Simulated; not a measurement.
# HfBO: one candidate of a structure search

The task: take a trial cell of HfBO to zero force and stress.

Computed with an electronic-structure code (DFT PBE, scalar-relativistic, plane waves, PAW, unless a step's input says otherwise).

### Step 1. The structure to begin with

It takes space group P6_3/mmc (No. 194, hexagonal). Conventional cell: a = 3.558 Å, b = 3.558 Å, c = 7.639 Å, α = 90.00°, β = 90.00°, γ = 120.00°. Hf (site symmetry -6m2) has 2 B at 1.91 Å and 3 O at 2.05 Å as nearest neighbours. Around B (site symmetry -3m) lie 2 Hf at 1.91 Å. O (site symmetry -6m2) has 3 Hf at 2.05 Å as nearest neighbours.

Coordinates:

```
CELL_PARAMETERS angstrom
3.55818 0.00000 0.00000
-1.77909 3.08147 0.00000
0.00000 0.00000 7.63871
ATOMIC_POSITIONS crystal
Hf 0.00000 0.00000 0.25000
Hf 0.00000 0.00000 0.75000
B 0.00000 0.00000 0.00000
B 0.00000 0.00000 0.50000
O 0.33333 0.66667 0.75000
O 0.66667 0.33333 0.25000
```

Recipe of the guess: random cell by space group and Wyckoff sites (P6_3/mmc, No. 194). Its size is a rough estimate.

### Step 2. The guess as it stands, on a coarse mesh

input.yaml

```yaml
crystal:
  lattice:
    - [3.55817982, 0.0, 0.0]
    - [-1.77908991, 3.08147412, 0.0]
    - [0.0, 0.0, 7.63871003]
  atoms:
    - { symbol: Hf, position: [0.0, 0.0, 0.25] }
    - { symbol: Hf, position: [0.0, 0.0, 0.75] }
    - { symbol: B, position: [0.0, 0.0, 0.0] }
    - { symbol: B, position: [0.0, 0.0, 0.5] }
    - { symbol: O, position: [0.33333333, 0.66666667, 0.75] }
    - { symbol: O, position: [0.66666667, 0.33333333, 0.25] }
basis:
  ecutwfc: 420
kpoints:
  mp_grid: { grid: [6, 6, 2] }
hamiltonian:
  xc: pbe
scf:
  occupations: { method: gaussian, width: 0.1 }
  lower_state_search: "off"
output:
  forces: true
  stress: true
  eigenvalues: true
```

Launch:

```
> dft run input.yaml --threads 1 --pin off --max-ram 2048MiB --backend cpu --events-out ev --progress --plain --runs-dir out
```

Standard output, shortened:

```text
Warning: RAYON_NUM_THREADS=1 ignored (pool sized by the plan → 1); use --threads N
[...]
Pseudopotentials: kind: paw
Pseudopotential: Hf, paw, valence charge 26, recommended cutoff 420 eV (normal), Hf.paw
Pseudopotential: B, paw, valence charge 3, recommended cutoff 420 eV (normal), B.paw
Pseudopotential: O, paw, valence charge 6, recommended cutoff 420 eV (normal), O.paw
Functional definition: PBE
[...]
Crystal: 6 atoms, lattice volume = 83.754 Å³
Basis set: ecut = 420 eV, 1615 PW (Γ), exchange–correlation on 48×48×108 points (8 copies of the dense FFT grid, shifted against one another)
Bands: 42, of which v1, the nominal top of the filled ones, is band 35 counted from 1 (34 counted from 0)
Symmetry: 24 space group operations
[...]
SCF converged after 8 iterations
Free energy (F): -32882.217896 eV
[...]
E sigma→0 (E₀):  -32882.209796 eV
Entropy (-TS):   -0.016199 eV (-2.700 meV/atom)
Fermi energy:    12.630901 eV
[...]
--- Forces (eV/Å), atoms counted from 1 ---
  atom   1  Hf    -0.00000000    -0.00000000     0.00000000
  atom   2  Hf     0.00000000     0.00000000    -0.00000000
  atom   3  B     -0.00000000    -0.00000000    -0.00000000
  atom   4  B     -0.00000000    -0.00000000     0.00000000
  atom   5  O     -0.00000000    -0.00000000     0.00000000
  atom   6  O     -0.00000000     0.00000000    -0.00000000
[...]
--- Stress (GPa, compression-positive) ---
        5.213152      -0.000000      -0.000000
       -0.000000       5.213152      -0.000000
       -0.000000      -0.000000      73.522866
  P = ⅓ Tr σ = 27.9831 GPa (279.831 kbar)
--- Band table (eV; the first three rows and the last of 14) ---
[...]
```

Run time: 3.6 s. Hardware: 1 thread of Arm Neoverse V1, shared host; peak memory 0.35 GiB.

From the probe: pressure 28.0 GPa, largest force 0.00 eV/Å, gap on this mesh none (metal). A guess like this is first relaxed loosely on the coarse mesh.

(Part 1 of 4 ends here.)
